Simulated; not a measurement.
# TlCuO2 (I-III-VI2 ordering on zincblende lattice): optics runs under varied settings

Aim: run 3 optics inputs for TlCuO2 (I-III-VI2 ordering on zincblende lattice) as typed, and read from each log whether it ends well.

Program: an electronic-structure code. Level of theory: plane waves, PAW; the settings change from run to run, as each input shows. These are calculated values, not measurements.

1 further run of the same task is left out (it didn't finish).

**1. Starting point**

The structure is tetragonal, space group P-4m2 (No. 115). Conventional cell: a = 3.675 Å, b = 3.675 Å, c = 4.238 Å, α = 90.00°, β = 90.00°, γ = 90.00°. Around Cu (site symmetry -4m2) lie 4 O at 2.01 Å. Around O (site symmetry 2mm) lie 2 Cu at 2.01 Å and 2 Tl at 2.26 Å. Tl (site symmetry -4m2) is surrounded by 4 O at 2.26 Å.

As a file:

```cif
data_structure
_symmetry_space_group_name_H-M 'P-4m2'
_symmetry_Int_Tables_number 115
_cell_length_a 3.6750
_cell_length_b 3.6750
_cell_length_c 4.2381
_cell_angle_alpha 90.000
_cell_angle_beta 90.000
_cell_angle_gamma 90.000
_cell_volume 57.24
loop_
_atom_site_label
_atom_site_type_symbol
_atom_site_symmetry_multiplicity
_atom_site_Wyckoff_symbol
_atom_site_fract_x
_atom_site_fract_y
_atom_site_fract_z
_atom_site_occupancy
Cu1 Cu 1 a 0.00000 0.00000 0.00000 1
O1 O 2 g 0.00000 0.50000 0.19132 1
Tl1 Tl 1 c 0.50000 0.50000 0.50000 1
```

The cell was relaxed beforehand with r2SCAN; those runs aren't shown. No spin polarisation is used; should the compound be magnetic, its bands and low-energy spectrum would differ. No run includes spin-orbit coupling, which matters for Tl.

For scale, an earlier run with the standard settings (PBE, 6×6×4, gaussian width 0.1 eV, scissors 0 eV) gave tallest peak of ε₂: 64.1 at 0.35 eV.

**2. Run 1**

The input, input.yaml:

```yaml
crystal:
  lattice:
    - [3.6750162489, 0.0, 0.0]
    - [0.0, 3.6750162489, 0.0]
    - [0.0, 0.0, 4.2380925372]
  atoms:
    - { symbol: Cu, position: [0.0, 0.0, 0.0] }
    - { symbol: O, position: [0.0, 0.5, 0.1913245429] }
    - { symbol: Tl, position: [0.5, 0.5, 0.5] }
    - { symbol: O, position: [0.5, 0.0, 0.8086754571] }
kpoints:
  mp_grid: { grid: [1, 1, 1] }
hamiltonian:
  xc: pbe
scf:
  occupations: { method: fermi_dirac, width: 0.02 }
output:
  optics:
    e_range: [0, 6]
    de: 0.05
    sigma: 0.4
    scissors: 0
    scheme: fermi_dirac
    drude_damping: 0.2
    bands: auto
```

On the command line:

```bash
dft run input.yaml --threads 4 --pin off --max-ram 3686MiB --backend cpu --events-out ev --progress --plain --runs-dir out
```

Log:

```text
Warning: RAYON_NUM_THREADS=4 ignored (pool sized by the plan → 4); use --threads N
Engine: dft, aarch64-unknown-linux-gnu
Pseudopotentials: kind: paw
Pseudopotential: Cu, paw, valence charge 19, recommended cutoff 420 eV (normal), Cu.paw
Pseudopotential: O, paw, valence charge 6, recommended cutoff 420 eV (normal), O.paw
Pseudopotential: Tl, paw, valence charge 13, recommended cutoff 420 eV (normal), Tl.paw
Functional definition: PBE
  parameter kappa = 0.804
  parameter beta = 0.06672455060314922
  exchange = pbe_x(kappa = kappa, mu = beta*pi^2/3)
  correlation = pbe_c(beta = beta)
Crystal: 4 atoms, lattice volume = 57.239 Å³
Basis set: ecut = 420 eV, 1119 PW (Γ)
Bands: 27, of which v1, the nominal top of the filled ones, is band 22 counted from 1 (21 counted from 0)
Symmetry: 8 space group operations
Space group: P-4m2 (ITA 115), of the structure as read, at distance tolerance 3.9e-5 Å
k-points: 1
Non-local potential: Cu, projectors of the file, l = 0: 3, l = 1: 2, l = 2: 3, l = 3: 1
Non-local potential: O, projectors of the file, l = 0: 2, l = 1: 2, l = 2: 1
Non-local potential: Tl, projectors of the file, l = 0: 2, l = 1: 2, l = 2: 2, l = 3: 1
PAW form: soft (Blöchl's): semilocal exchange-correlation on the pseudo side does not see the compensation charge
PAW one-centre angular grid: Cu, 590 points (default); XC on 64 Gauss nodes
PAW one-centre angular grid: O, 110 points (default); XC on 64 Gauss nodes
PAW one-centre angular grid: Tl, 590 points (default); XC on 64 Gauss nodes
Initial density: superposition of atomic densities (neutral atoms: chi_scale 0, normalization atom), corrected by the library's trained network
Initial wavefunctions: pseudopotential atomic-orbital guess
Functional: x = pbe(κ = 0.804, μ = 0.2195149727645171), c = pbe(β = 0.06672455060314922)
SCF iter   1: F=—  HF=-19199.599525 eV  |F-HF|=—  |Δ(HF+E_count)|=         —  Δρ=1.65e-1  dr2=1.11e1  ethr=1.77e-3  ⟨swp⟩=6.0  Hψ=111  notcnv=0
preconditioner: auto → LDOS  [insulator: Δε(μ)=0.228 eV  Ē_g=12.260 eV  σ=0.020 eV  W_gap=0.99  n_scr=18 (ndim 8)  ℏωp=29.4 eV  f_vac=0.024  D(μ)=0.93/eV (n_scr^D=6)  ε∞_Penn≈6.8  β→1.0]
SCF iter   2: F=—  HF=-19200.033576 eV  |F-HF|=—  |Δ(HF+E_count)|=   4.34e-1  Δρ=1.48e-1  dr2=5.70e0  ethr=1.77e-3  ⟨swp⟩=3.0  Hψ=71  notcnv=0
SCF iter   3: F=—  HF=-19198.579283 eV  |F-HF|=—  |Δ(HF+E_count)|=    1.45e0  Δρ=6.63e-2  dr2=7.20e-1  ethr=1.77e-3  ⟨swp⟩=2.0  Hψ=62  notcnv=0
SCF iter   4: F=—  HF=-19198.772736 eV  |F-HF|=—  |Δ(HF+E_count)|=   1.93e-1  Δρ=1.01e-1  dr2=2.26e0  ethr=1.64e-3  ⟨swp⟩=2.0  Hψ=44  notcnv=0
SCF iter   5: F=—  HF=-19198.287641 eV  |F-HF|=—  |Δ(HF+E_count)|=   4.85e-1  Δρ=4.59e-2  dr2=4.51e-1  ethr=1.64e-3  ⟨swp⟩=2.0  Hψ=39  notcnv=0
SCF iter   6: F=—  HF=-19198.257429 eV  |F-HF|=—  |Δ(HF+E_count)|=   3.02e-2  Δρ=2.60e-2  dr2=1.03e-1  ethr=1.03e-3  ⟨swp⟩=1.0  Hψ=35  notcnv=0
SCF iter   7: F=—  HF=-19198.295200 eV  |F-HF|=—  |Δ(HF+E_count)|=   3.78e-2  Δρ=5.17e-2  dr2=3.95e-1  ethr=2.35e-4  ⟨swp⟩=2.0  Hψ=31  notcnv=0  recentre
SCF iter   8: F=—  HF=-19198.255301 eV  |F-HF|=—  |Δ(HF+E_count)|=   3.99e-2  Δρ=2.20e-2  dr2=7.40e-2  ethr=2.35e-4  ⟨swp⟩=2.0  Hψ=28  notcnv=0
SCF iter   9: F=—  HF=-19198.249964 eV  |F-HF|=—  |Δ(HF+E_count)|=   5.34e-3  Δρ=3.64e-3  dr2=3.68e-3  ethr=1.68e-4  ⟨swp⟩=1.0  Hψ=27  notcnv=0
SCF iter  10: F=—  HF=-19198.250259 eV  |F-HF|=—  |Δ(HF+E_count)|=   2.95e-4  Δρ=6.94e-3  dr2=7.23e-3  ethr=8.36e-6  ⟨swp⟩=1.0  Hψ=27  notcnv=0
SCF iter  11: F=—  HF=-19198.249695 eV  |F-HF|=—  |Δ(HF+E_count)|=   5.64e-4  Δρ=1.77e-3  dr2=5.19e-4  ethr=8.36e-6  ⟨swp⟩=1.0  Hψ=27  notcnv=0
SCF iter  12: F=—  HF=-19198.249635 eV  |F-HF|=—  |Δ(HF+E_count)|=   6.01e-5  Δρ=1.23e-3  dr2=3.00e-4  ethr=1.18e-6  ⟨swp⟩=1.0  Hψ=27  notcnv=0
SCF iter  13: F=—  HF=-19198.249613 eV  |F-HF|=—  |Δ(HF+E_count)|=   2.18e-5  Δρ=6.61e-4  dr2=8.55e-5  ethr=6.81e-7  ⟨swp⟩=1.0  Hψ=27  notcnv=0
SCF iter  14: F=—  HF=-19198.249563 eV  |F-HF|=—  |Δ(HF+E_count)|=   5.04e-5  Δρ=1.25e-4  dr2=4.38e-6  ethr=1.94e-7  ⟨swp⟩=1.0  Hψ=27  notcnv=0
SCF iter  15: F=—  HF=-19198.249591 eV  |F-HF|=—  |Δ(HF+E_count)|=   2.82e-5  Δρ=3.14e-5  dr2=3.47e-7  ethr=9.95e-9  ⟨swp⟩=3.0  Hψ=39  notcnv=0
SCF iter  16: F=—  HF=-19198.249591 eV  |F-HF|=—  |Δ(HF+E_count)|=   8.70e-8  Δρ=8.77e-6  dr2=2.21e-8  ethr=7.89e-10  ⟨swp⟩=3.0  Hψ=47  notcnv=0
SCF iter  17: F=—  HF=-19198.249591 eV  |F-HF|=—  |Δ(HF+E_count)|=   4.59e-9  Δρ=1.34e-6  dr2=3.70e-10  ethr=5.03e-11  ⟨swp⟩=2.0  Hψ=39  notcnv=0
SCF iter  18: F=—  HF=-19198.249591 eV  |F-HF|=—  |Δ(HF+E_count)|=  1.09e-10  Δρ=3.52e-7  dr2=2.45e-11  ethr=1.00e-12  ⟨swp⟩=3.0  Hψ=47  notcnv=0
SCF iter  19: F=—  HF=-19198.249591 eV  |F-HF|=—  |Δ(HF+E_count)|=  2.18e-11  Δρ=2.96e-7  dr2=2.01e-11  ethr=1.00e-12  ⟨swp⟩=2.0  Hψ=54  notcnv=0
SCF iter  20: F=—  HF=-19198.249591 eV  |F-HF|=—  |Δ(HF+E_count)|=  3.64e-12  Δρ=2.69e-7  dr2=1.55e-11  ethr=1.00e-12  ⟨swp⟩=1.0  Hψ=27  notcnv=0
SCF iter  21: F=-19198.249591 eV  HF=-19198.249591 eV  |F-HF|=1.09e-11  |Δ(HF+E_count)|=  3.64e-12  Δρ=5.98e-8  dr2=7.77e-13  ethr=1.00e-12  ⟨swp⟩=1.0  Hψ=58  notcnv=0
SCF 1 converged in 21 iterations: F = -19198.249591 eV  dr2 = 7.77e-13
NSCF: frozen V_eff on 1 k-points
Optics k sum: 0 of 1 k-points
[...]
output.optics: what the bands over the 92 summed would add to eps1, eps2 and the energy-loss function is held between a lower and an upper bound (7 Lanczos steps). eps1, eps2 and their loss function (loss_summed_bands) are given on every row as the summed bands alone make them. Along an axis, on a row where the two bounds hold the loss function to about 1 % of the greater of itself and 0.5 % of |1/eps|, its cell (loss_completed) is given, with the completed eps1 and eps2 that it is formed of (a cell that is left empty reads nan in the table and null in the record). The two bounds hold it so along every axis on all 120 rows up to 6.000 eV. The run works to bound the rows up to 42.324 eV and no higher ones: a peak of the loss function over that energy may be left empty with no warning. To have the run work for it, set output.optics.bands.spectra_wanted_up_to to a higher energy. perfect_screening_sum, loss_f_sum_n_eff and, beside carriers, perfect_screening_limit are those of loss_summed_bands: over the bounded function the two sums would run over rows that are not all bounded, and lack what the bands left out lay past the top of the energy grid. Bounded is said of the bands left out alone, which are those that the basis at basis.ecutwfc holds: it says nothing of that cutoff, of the k-point mesh, of what the sum inside its cells errs by (eps2_relative_error), of the factors of all_electron_strengths, nor of how far the SCF is converged. The bands left out are taken at the k-points, and what their mean over the points' cells stands off that by is in neither bound: what is assumed of it, which the test of a row counts in, is 0.30 % of |eps| at the most among the values given; a lone k-point or star has no spread of its own, and two or three are taken to part by no less than one; an output.optics.nscf_kmesh whose points fall into four stars or more gives its own (unshifted, two points a side of a simple cubic cell, which gave two of 64 atoms their empty rows back, and three of a face- or body-centred one)
SCF converged after 21 iterations
Free energy (F): -19198.249591 eV
Harris-Foulkes:  -19198.249591 eV  (|F-HF|=1.09e-11)
Internal energy: -19198.175721 eV  (E = F + TS)
E sigma→0 (E₀):  -19198.212656 eV
Entropy (-TS):   -0.073870 eV (-18.468 meV/atom)
Fermi energy:    8.895316 eV
--- Per-component energies (eV) ---
  E_band       = -475.498832
  E_kinetic    = 983.377964
  E_local      = -6795.568915  (includes V_loc(G=0)·N_el)
  E_nonlocal   = 799.902913
  E_hartree    = 2884.040519
  E_xc         = -466.042000
  E_vxc        = -443.760577  (∫ρ·V_xc dr)
  E_paw        = -12138.820640  (= ΣΔE_a)
  E_vpaw       = -787.536169  (= ΣTr[D̂ρ^β])
  E_aug_tail   = 0.004964  (compensation charges beyond the density's cutoff)
  E_ewald      = -4465.070526
  E_smearing   = -0.073870  (= −TS)
  E_closure    = -0.000000  (closes the sum)
  Σ components = -19198.249591   (vs F -19198.249591, Δ=0.00e0)
--- Band table (eV) ---
  k-point 0: bands = ["-103.7463", "-61.1294", "-61.1294", "-61.0334", "-8.7874", "-8.0080", "-1.0350", "-1.0343", "-1.0343", "-0.9443", "-0.7938", "3.9523", "4.8321", "4.8321", "5.4284", "6.4838", "6.5115", "6.5115", "6.8315", "7.7837", "8.8749", "8.8749", "8.8930", "14.1026", "14.8848", "18.7094", "18.7094"]
```

Run time: 6.3 s. Hardware: 4 threads of Arm Neoverse V1, shared host; peak memory 0.55 GiB.

optics.tsv begins:

```
# eps2_relative_error = 0.0482
# drude_weight_relative_error = 9.8846
# drude_damping_ev = 2e-1
# drude_plasma_energy_squared_ev2(xx yy zz xy xz yz) = 0.696833 0.696833 0.386766 0.000000 -0.000000 0.000000
# drude_plasma_energy_ev(xx yy zz) = 0.834765 0.834765 0.621905
# f_sum_n_eff(xx yy zz) = 33.898579 33.898579 33.817569 of n_electrons = 44.000000
# n_bands = 92
# n_bands_set_by = photon_energy
# valid_up_to_ev = 45.696354
```

The dielectric function from optics.tsv (yy equals xx), one row in 3:

```
E (eV)  ε₂ xx  ε₂ zz  ε₁ xx  ε₁ zz
  0.05  66.21  36.83  -0.73   3.96
  0.20  11.13   6.52   6.53   7.99
  0.35   6.39   4.18  10.11   9.95
  0.50   6.05   4.31  10.90  10.31
  0.65   6.33   4.78  10.64   9.99
  0.80   6.59   5.20  10.01   9.39
  0.95   6.73   5.47   9.31   8.69
  1.10   6.80   5.60   8.64   7.97
  1.25   6.83   5.60   8.02   7.29
  1.40   6.85   5.51   7.44   6.68
  1.55   6.85   5.35   6.88   6.15
  1.70   6.83   5.13   6.32   5.71
  1.85   6.77   4.89   5.77   5.37
  2.00   6.66   4.64   5.22   5.12
  2.15   6.50   4.42   4.71   4.95
  2.30   6.28   4.24   4.22   4.85
  2.45   6.02   4.12   3.78   4.78
  2.60   5.71   4.05   3.38   4.72
  2.75   5.36   4.03   3.04   4.66
  2.90   4.97   4.03   2.77   4.57
  3.05   4.56   4.03   2.59   4.46
  3.20   4.15   4.03   2.49   4.33
  3.35   3.77   4.01   2.49   4.21
  3.50   3.43   4.00   2.57   4.10
  3.65   3.16   3.98   2.71   3.99
  3.80   2.97   3.98   2.89   3.87
  3.95   2.86   3.98   3.08   3.75
  4.10   2.83   3.98   3.26   3.62
  4.25   2.86   3.97   3.42   3.47
  4.40   2.95   3.93   3.53   3.30
  4.55   3.06   3.86   3.58   3.14
  4.70   3.18   3.75   3.58   3.00
  4.85   3.30   3.62   3.54   2.88
  5.00   3.39   3.47   3.46   2.81
  5.15   3.45   3.33   3.35   2.78
  5.30   3.48   3.20   3.24   2.79
  5.45   3.48   3.10   3.13   2.85
  5.60   3.46   3.04   3.03   2.93
  5.75   3.43   3.02   2.95   3.02
  5.90   3.39   3.06   2.88   3.10
```

**Diagnosis.** No error, yet the numbers are spoiled by the input. The mesh is a single k point. Cure: use a mesh like that of the sound run.

**3. Run 2**

input.yaml: that of step 2 with these lines changed.

```diff
@@ -11,5 +11,5 @@
 kpoints:
-  mp_grid: { grid: [1, 1, 1] }
+  mp_grid: { grid: [4, 4, 4] }
 hamiltonian:
-  xc: pbe
+  xc: lda
 scf:
@@ -18,8 +18,8 @@
   optics:
-    e_range: [0, 6]
-    de: 0.05
-    sigma: 0.4
+    e_range: [0, 30]
+    de: 0.2
+    sigma: 0.15
     scissors: 0
     scheme: fermi_dirac
-    drude_damping: 0.2
+    drude_damping: 0.02
     bands: auto
```

On the command line:

```bash
dft run input.yaml --threads 4 --pin off --max-ram 3686MiB --backend cpu --events-out ev --progress --plain --runs-dir out
```

Log:

```text
Warning: RAYON_NUM_THREADS=4 ignored (pool sized by the plan → 4); use --threads N
[... 5 set-up lines as earlier in the session ...]
Functional definition: SPW92
  exchange = slater_x
  correlation = pw_c
Crystal: 4 atoms, lattice volume = 57.239 Å³
Basis set: ecut = 420 eV, 1119 PW (Γ)
Bands: 27, of which v1, the nominal top of the filled ones, is band 22 counted from 1 (21 counted from 0)
[... 2 set-up lines as earlier in the session ...]
k-points: 18 of 64 (time reversal used)
[... 4 set-up lines as earlier in the session ...]
PAW frozen core: Cu, regenerated for the run's functional, and the local potential with it (the file was generated under x = pbe(κ = 0.804, μ = 0.2195149727645171), c = pbe(β = 0.06672455060314922))
PAW frozen core: O, regenerated for the run's functional, and the local potential with it (the file was generated under x = pbe(κ = 0.804, μ = 0.2195149727645171), c = pbe(β = 0.06672455060314922))
PAW frozen core: Tl, regenerated for the run's functional, and the local potential with it (the file was generated under x = pbe(κ = 0.804, μ = 0.2195149727645171), c = pbe(β = 0.06672455060314922))
[... 5 set-up lines as earlier in the session ...]
Functional: x = slater, c = lda
SCF iter   1: F=—  HF=-18809.597512 eV  |F-HF|=—  |Δ(HF+E_count)|=         —  Δρ=2.66e-2  dr2=2.96e-1  ethr=1.77e-3  ⟨swp⟩=5.6  Hψ=1988  notcnv=0
preconditioner: auto → LDOS  [insulator: Δε(μ)=0.078 eV  Ē_g=11.784 eV  σ=0.020 eV  W_gap=0.66  n_scr=18 (ndim 8)  ℏωp=29.4 eV  f_vac=0.024  D(μ)=1.16/eV (n_scr^D=6)  ε∞_Penn≈7.2  β→1.0]
SCF iter   2: F=—  HF=-18809.650047 eV  |F-HF|=—  |Δ(HF+E_count)|=   5.25e-2  Δρ=4.03e-2  dr2=5.87e-1  ethr=6.72e-4  ⟨swp⟩=2.1  Hψ=1089  notcnv=0  defer=10  recentre
SCF iter   3: F=—  HF=-18809.533019 eV  |F-HF|=—  |Δ(HF+E_count)|=   1.17e-1  Δρ=8.54e-3  dr2=2.79e-2  ethr=6.72e-4  ⟨swp⟩=2.0  Hψ=934  notcnv=0  defer=10
SCF iter   4: F=—  HF=-18809.528988 eV  |F-HF|=—  |Δ(HF+E_count)|=   4.03e-3  Δρ=1.72e-3  dr2=1.08e-3  ethr=6.34e-5  ⟨swp⟩=2.0  Hψ=704  notcnv=0  defer=10
SCF iter   5: F=—  HF=-18809.528870 eV  |F-HF|=—  |Δ(HF+E_count)|=   1.18e-4  Δρ=4.14e-4  dr2=7.07e-5  ethr=2.45e-6  ⟨swp⟩=2.0  Hψ=522  notcnv=0  defer=10
SCF iter   6: F=—  HF=-18809.528865 eV  |F-HF|=—  |Δ(HF+E_count)|=   4.59e-6  Δρ=1.70e-4  dr2=1.30e-5  ethr=1.61e-7  ⟨swp⟩=1.0  Hψ=476  notcnv=0  defer=10
SCF iter   7: F=—  HF=-18809.528861 eV  |F-HF|=—  |Δ(HF+E_count)|=   3.82e-6  Δρ=9.85e-6  dr2=2.80e-8  ethr=2.94e-8  ⟨swp⟩=1.1  Hψ=477  notcnv=0  defer=10
SCF iter   8: F=—  HF=-18809.528863 eV  |F-HF|=—  |Δ(HF+E_count)|=   1.69e-6  Δρ=8.28e-6  dr2=3.17e-8  ethr=6.37e-11  ⟨swp⟩=2.0  Hψ=765  notcnv=0  defer=10
SCF iter   9: F=—  HF=-18809.528863 eV  |F-HF|=—  |Δ(HF+E_count)|=   2.27e-9  Δρ=8.85e-7  dr2=2.98e-10  ethr=6.37e-11  ⟨swp⟩=1.0  Hψ=476  notcnv=0  defer=10
SCF iter  10: F=—  HF=-18809.528863 eV  |F-HF|=—  |Δ(HF+E_count)|=  2.91e-11  Δρ=2.44e-7  dr2=2.79e-11  ethr=1.00e-12  ⟨swp⟩=2.0  Hψ=524  notcnv=0  defer=10
SCF iter  11: F=-18809.528863 eV  HF=-18809.528863 eV  |F-HF|=7.28e-12  |Δ(HF+E_count)|=    0.00e0  Δρ=7.94e-8  dr2=2.65e-12  ethr=1.00e-12  ⟨swp⟩=4.3  Hψ=1011  notcnv=0
SCF 1 converged in 11 iterations: F = -18809.528863 eV  dr2 = 2.65e-12
NSCF: frozen V_eff on 18 k-points
Optics k sum: 0 of 18 k-points
[...]
output.optics: what the bands over the 103 summed would add to eps1, eps2 and the energy-loss function is held between a lower and an upper bound (4 Lanczos steps). eps1, eps2 and their loss function (loss_summed_bands) are given on every row as the summed bands alone make them. Along an axis, on a row where the two bounds hold the loss function to about 1 % of the greater of itself and 0.5 % of |1/eps|, its cell (loss_completed) is given, with the completed eps1 and eps2 that it is formed of (a cell that is left empty reads nan in the table and null in the record). The two bounds hold it so along every axis on all 150 rows up to 30.000 eV. The run works to bound the rows up to 42.324 eV and no higher ones: a peak of the loss function over that energy may be left empty with no warning. To have the run work for it, set output.optics.bands.spectra_wanted_up_to to a higher energy. perfect_screening_sum, loss_f_sum_n_eff and, beside carriers, perfect_screening_limit are those of loss_summed_bands: over the bounded function the two sums would run over rows that are not all bounded, and lack what the bands left out lay past the top of the energy grid. Bounded is said of the bands left out alone, which are those that the basis at basis.ecutwfc holds: it says nothing of that cutoff, of the k-point mesh, of what the sum inside its cells errs by (eps2_relative_error), of the factors of all_electron_strengths, nor of how far the SCF is converged. The bands left out are taken at the k-points, and what their mean over the points' cells stands off that by is in neither bound: the run's estimate of it, which the test of a row counts in, is 0.03 % of |eps| at the most among the values given; where the mean stood off by over 0.5 % the points' spread read 0.1 to 3 times that
SCF converged after 11 iterations
Free energy (F): -18809.528863 eV
Harris-Foulkes:  -18809.528863 eV  (|F-HF|=7.28e-12)
Internal energy: -18809.525560 eV  (E = F + TS)
E sigma→0 (E₀):  -18809.527212 eV
Entropy (-TS):   -0.003303 eV (-0.826 meV/atom)
Fermi energy:    9.494579 eV
--- Per-component energies (eV) ---
  E_band       = -462.348534
  E_kinetic    = 979.759253
  E_local      = -6841.251132  (includes V_loc(G=0)·N_el)
  E_nonlocal   = 823.833251
  E_hartree    = 2914.684967
  E_xc         = -457.091253
  E_vxc        = -437.779916  (∫ρ·V_xc dr)
  E_paw        = -11764.897102  (= ΣΔE_a)
  E_vpaw       = -816.285103  (= ΣTr[D̂ρ^β])
  E_aug_tail   = 0.005040  (compensation charges beyond the density's cutoff)
  E_ewald      = -4465.070526
  E_core_change = 0.501942  (= ΣΔE_core)
  E_smearing   = -0.003303  (= −TS)
  E_closure    = -0.000000  (closes the sum)
  Σ components = -18809.528863   (vs F -18809.528863, Δ=0.00e0)
--- Band table (eV; the first three rows and the last of 18) ---
  k-point 0: bands = ["-101.1579", "-59.0786", "-59.0786", "-58.8291", "-9.2252", "-8.4327", "-1.5710", "-1.5710", "-1.5540", "-1.3344", "-1.2043", "3.5086", "4.6819", "4.6819", "5.5781", "6.2269", "6.2269", "6.8558", "7.8139", "8.3856", "9.3235", "9.3235", "9.4598", "13.5736", "14.7038", "18.0304", "18.0304"]
  k-point 1: bands = ["-101.1579", "-59.0786", "-59.0786", "-58.8291", "-9.1162", "-8.4967", "-1.6078", "-1.6078", "-1.5491", "-1.4013", "-1.2022", "2.9573", "4.7766", "4.7766", "5.6346", "6.2765", "6.2765", "7.6480", "7.8091", "8.4383", "9.2889", "9.2889", "9.7116", "12.9440", "15.0958", "17.7171", "17.7171"]
  k-point 2: bands = ["-101.1579", "-59.0785", "-59.0785", "-58.8291", "-8.9657", "-8.6019", "-1.6437", "-1.6437", "-1.5923", "-1.4188", "-1.2000", "2.5537", "4.8658", "4.8658", "5.6440", "6.3387", "6.3387", "7.8044", "8.3183", "8.4524", "9.2455", "9.2455", "10.4124", "11.8897", "16.0694", "16.7316", "17.4245"]
  k-point 17: bands = ["-101.1579", "-59.0792", "-59.0792", "-58.8291", "-8.5874", "-8.5874", "-1.5673", "-1.2869", "-1.1860", "-0.9814", "-0.9814", "3.0957", "3.9442", "3.9495", "4.9057", "5.0639", "5.0639", "8.0055", "8.0409", "8.0409", "8.6441", "8.9442", "11.2501", "14.7985", "14.7985", "16.0850", "17.1528"]
```

Run time: 83 s. Hardware: 4 threads of Arm Neoverse V1, shared host; peak memory 0.86 GiB.

From the head of optics.tsv:

```
# eps2_relative_error = 0.0011
# drude_weight_relative_error = 0.0319
# drude_damping_ev = 2e-2
# drude_plasma_energy_squared_ev2(xx yy zz xy xz yz) = 1.187586 1.187586 0.320142 0.000000 0.000000 0.000000
# drude_plasma_energy_ev(xx yy zz) = 1.089764 1.089764 0.565811
# f_sum_n_eff(xx yy zz) = 35.052803 35.052803 34.909180 of n_electrons = 44.000000
# n_bands = 103
# n_bands_set_by = photon_energy
# valid_up_to_ev = 61.773837
```

The dielectric function from optics.tsv (yy equals xx), one row in 10 (narrow peaks fall between the rows):

```
E (eV)  ε₂ xx  ε₂ zz  ε₁ xx  ε₁ zz
  0.20  43.93  12.24  37.96  21.27
  2.20   1.72   3.83  -1.71   2.60
  4.20   4.71   5.85   3.13   4.19
  6.20   2.92   3.38   1.98   1.46
  8.20   3.55   3.71   2.31   1.06
 10.20   3.38   2.38   0.93   1.09
 12.20   2.56   2.68  -0.32  -0.15
 14.20   1.58   1.70   0.57   0.74
 16.20   1.13   1.05   0.30   0.38
 18.20   0.86   1.28   0.75   0.74
 20.20   0.68   0.69   0.71   0.63
 22.20   0.81   0.66   0.82   0.84
 24.20   0.60   0.59   0.80   0.93
 26.20   0.55   0.63   0.92   1.00
 28.20   0.65   0.72   0.99   0.97
```

Tallest peaks of ε₂ (mean of the periodic axes): 43.1 at 0.40 eV. The bands are partly filled, so the low end hangs on the mesh and the damping.

[end of part 1 of 2]
